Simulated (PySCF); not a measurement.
# One shape, several levels: C2H8GeO (SMILES C[O][GeH2][CH3])

We compute a comparison of 6 runs (HF/STO-3G, B2PLYP/6-31G*, M06-L/6-31G*, PBE0/6-31G*, wB97M-V/6-31G*, SCS-MP2/6-31G*) of C2H8GeO. 

Program for the calculation: PySCF 2.14.0.

2 further runs of the same task are left out: 2 set aside as unsound or not needed.

**1. The molecule**

C2H8GeO has 12 atoms, charge 0, and is taken as a singlet. As SMILES, `C[O][GeH2][CH3]`. The C4–H12 distance was set to 2.399 Å, away from the relaxed value. At this shape a bond of the SMILES string is far longer than usual.

Bond lengths: C1–O2 1.404 Å, O2–Ge3 1.784 Å, Ge3–C4 1.936 Å, C1–H5 1.093 Å, C1–H6 1.099 Å, C1–H7 1.099 Å, Ge3–H8 1.546 Å, Ge3–H9 1.546 Å, C4–H10 1.090 Å, C4–H11 1.091 Å. Some angles: C1–O2–Ge3 118.3°, O2–Ge3–C4 105.0°, O2–C1–H5 108.3°, O2–C1–H6 112.2°, O2–C1–H7 112.2°, O2–Ge3–H8 108.1°, O2–Ge3–H9 108.1°, C4–Ge3–H8 113.1°, C4–Ge3–H9 113.1°, Ge3–C4–H10 109.7°.

**2. The energy at HF/STO-3G (run 1)**

The input, start.xyz:

```xyz
12
C2H8GeO
C     -0.666289     2.132960     1.122448
O     -0.248789     0.792960     1.100748
Ge    -1.477989    -0.472040     0.833448
C     -0.494689    -2.139940     0.864648
H      0.210511     2.762560     1.294548
H     -1.388589     2.330460     1.926748
H     -1.123589     2.441160     0.171848
H     -2.529989    -0.366440     1.961348
H     -2.163089    -0.196440    -0.524652
H      0.000711    -2.257440     1.828748
H     -1.167089    -2.984640     0.707248
H      1.165400    -2.134000    -0.866500
```

The input, input.py:

```python
from pyscf import gto, scf

mol = gto.M(
    atom='start.xyz',
    basis='sto-3g',
    charge=0,
    max_memory=1860,
    verbose=4,
)

hf = scf.RHF(mol)
hf.conv_tol = 1e-10
hf.kernel()
if not hf.converged:
    hf = hf.newton().run(hf.mo_coeff, hf.mo_occ)

etot = hf.e_tot
print('E(%s) = %.9f' % ('HF', etot))
```

Run with:

```console
OMP_NUM_THREADS=1 python input.py
```

Output:

```text
PySCF version 2.14.0

[... 68 lines left out ...]
converged SCF energy = -2204.77005090738
E(HF) = -2204.770050907
```

It took 0.97 s on 1 thread of Arm Neoverse V1, shared host; peak memory 0.1 GiB.

**3. The energy at B2PLYP/6-31G(d) (spherical functions) (run 2)**

The input, geometry.xyz:

```xyz
12

C     -0.666289     2.132960     1.122448
O     -0.248789     0.792960     1.100748
Ge    -1.477989    -0.472040     0.833448
C     -0.494689    -2.139940     0.864648
H      0.210511     2.762560     1.294548
H     -1.388589     2.330460     1.926748
H     -1.123589     2.441160     0.171848
H     -2.529989    -0.366440     1.961348
H     -2.163089    -0.196440    -0.524652
H      0.000711    -2.257440     1.828748
H     -1.167089    -2.984640     0.707248
H      1.165400    -2.134000    -0.866500
```

The input, calc.py:

```python
from pyscf import gto, dft, mp

mol = gto.M(
    atom='geometry.xyz',
    max_memory=1860,
    spin=0,
    basis='6-31g*',
    verbose=4,
)

myscf = dft.RKS(mol)
myscf.xc = '0.53*HF + 0.47*B88, 0.73*LYP'
myscf.conv_tol = 1e-10
myscf.grids.level = 5
myscf.kernel()
if not myscf.converged:
    myscf = myscf.newton().run(myscf.mo_coeff, myscf.mo_occ)

pt = mp.MP2(myscf, frozen=12).run()
etot = myscf.e_tot + 0.27 * pt.e_corr
print('PT2 part  %.8f' % (0.27 * pt.e_corr))
print(f'total energy: {etot:.8f} hartree')
```

Run with:

```console
OMP_NUM_THREADS=1 python calc.py
```

Output:

```text
PySCF version 2.14.0

[... 84 lines left out ...]
converged SCF energy = -2231.98715521702
[... 1 line left out ...]
******** <class 'pyscf.mp.mp2.RMP2'> ********
nocc = 18, nmo = 78
frozen orbitals 12
E(RMP2) = -2232.87548879009  E_corr = -0.888333573070993
E(SCS-RMP2) = -2232.85626346397  E_corr = -0.869108246951128
E_corr(same-spin) = -0.227183123923919
E_corr(oppo-spin) = -0.661150449147073
PT2 part  -0.23985006
total energy: -2232.22700528 hartree
```

Run time: 32 s. Hardware: 1 thread of Arm Neoverse V1, shared host; peak memory 0.47 GiB.

Run 3 isn't shown in full; the table further down has it.

**4. The energy at PBE0/6-31G(d) (spherical functions) (run 4)**

The input, run.py:

```python
from pyscf import gto, dft

mol = gto.Mole()
mol.atom = [
    ('C', (-0.666289, 2.132960, 1.122448)),
    ('O', (-0.248789, 0.792960, 1.100748)),
    ('Ge', (-1.477989, -0.472040, 0.833448)),
    ('C', (-0.494689, -2.139940, 0.864648)),
    ('H', (0.210511, 2.762560, 1.294548)),
    ('H', (-1.388589, 2.330460, 1.926748)),
    ('H', (-1.123589, 2.441160, 0.171848)),
    ('H', (-2.529989, -0.366440, 1.961348)),
    ('H', (-2.163089, -0.196440, -0.524652)),
    ('H', (0.000711, -2.257440, 1.828748)),
    ('H', (-1.167089, -2.984640, 0.707248)),
    ('H', (1.165400, -2.134000, -0.866500)),
]
mol.max_memory = 1860
mol.basis = '6-31g*'
mol.spin = 0
mol.verbose = 3
mol.build()

myscf = dft.RKS(mol)
myscf.xc = 'pbe0'
myscf.grids.level = 5
myscf.conv_tol = 1e-10
myscf.kernel()
if not myscf.converged:
    myscf = myscf.newton().run(myscf.mo_coeff, myscf.mo_occ)

e_final = myscf.e_tot
print('E(%s) = %.9f' % ('PBE0', e_final))
```

Run with:

```console
OMP_NUM_THREADS=1 python run.py
```

Output:

```text
converged SCF energy = -2232.33214605187
E(PBE0) = -2232.332146052
```

Wall time 33 s (1 thread of Arm Neoverse V1, shared host); peak memory 0.47 GiB.

Run 5 isn't shown in full; the table further down has it.

**5. The energy at SCS-MP2/6-31G(d) (spherical functions) (run 6)**

The input, input.py:

```python
from pyscf import gto, mp

mol = gto.M(
    atom='''
C     -1.259104     4.030710     2.121119
O     -0.470143     1.498477     2.080112
Ge    -2.792994    -0.892026     1.574988
C     -0.934827    -4.043901     1.633948
H      0.397808     5.220482     2.446341
H     -2.624053     4.403931     3.641026
H     -2.123275     4.613124     0.324746
H     -4.780986    -0.692471     3.706411
H     -4.087646    -0.371218    -0.991449
H      0.001344    -4.265943     3.455833
H     -2.205479    -5.640152     1.336505
H      2.202287    -4.032676    -1.637448
''',
    basis='6-31g*',
    max_memory=1860,
    verbose=3,
    unit='bohr',
)

myscf = mol.RHF()
myscf.conv_tol = 1e-10
myscf.kernel()
if not myscf.converged:
    myscf = myscf.newton().run(myscf.mo_coeff, myscf.mo_occ)

pt = mp.MP2(myscf, frozen=12).run()
e_tot = myscf.e_tot + 1.2 * pt.e_corr_os + pt.e_corr_ss / 3
print(f'total energy: {e_tot:.8f} hartree')
```

Run with:

```console
OMP_NUM_THREADS=1 python input.py
```

Output:

```text
converged SCF energy = -2230.1176617687
E(RMP2) = -2230.82957719432  E_corr = -0.711915425617462
E(SCS-RMP2) = -2230.8117142305  E_corr = -0.694052461796469
total energy: -2230.81171423 hartree
```

Run time: 3.6 s. Hardware: 1 thread of Arm Neoverse V1, shared host; peak memory 0.22 GiB.

**6. Overview of the runs**

| run | level | frozen core orbitals | integration grid | energy (Eh) | dipole moment (D) of the reference | HOMO energy (eV) | LUMO energy (eV) | wall time |
| --- | --- | --- | --- | --- | --- | --- | --- | --- |
| 1 | HF/STO-3G | – | – | -2204.770051 | 1.99 | -6.13 | 3.31 | 0.97 s |
| 2 | B2PLYP/6-31G* (spherical functions) | 12 | 5 | -2232.227005 | 2.31 | -7.86 | -1.85 | 32 s |
| 3 | M06-L/6-31G* (spherical functions) | – | 5 | -2232.701268 | 2.13 | -6.13 | -3.93 | 74 s |
| 4 | PBE0/6-31G* (spherical functions) | – | 5 | -2232.332146 | 1.96 | -7.24 | -3.14 | 33 s |
| 5 | wB97M-V/6-31G* (spherical functions) | – | 5 | -2232.573066 | 1.96 | -9.12 | -1.13 | 3 min |
| 6 | SCS-MP2/6-31G* (spherical functions) | 12 | – | -2230.811714 | 2.82 | -8.98 | 0.33 | 3.6 s |

**7. What came out**

| quantity | value |
| --- | --- |
| run 6: total energy | -2230.81171 Eh |
| run 6: dipole moment (Hartree–Fock density) | 2.82 D |
| run 6: HOMO energy (Hartree–Fock orbitals) | -8.98 eV |
| run 6: LUMO energy (Hartree–Fock orbitals) | 0.33 eV |
| run 6: HOMO–LUMO gap (Hartree–Fock orbitals) | 9.31 eV |
| run 6: correlation energy (12 core orbitals frozen) | -694.1 mEh |

Over runs 1, 2, 3, 4, 5 the dipole moment (its size) runs from 1.96 D (PBE0/6-31G*) to 2.31 D (B2PLYP/6-31G*). A double hybrid's value is that of its SCF part. Over runs 1, 2, 3, 4, 5 the HOMO–LUMO gap runs from 2.20 eV (M06-L/6-31G*) to 9.43 eV (HF/STO-3G). The two ends differ in method and basis. Totals of different functionals can't be ranked against each other. In run 1 the basis is minimal, so the values are rough. In runs 1, 2, 3, 4, 5, 6 a closed-shell determinant meets a far-stretched bond, which it describes badly. All runs together took 5.4 min, the longest 3 min.
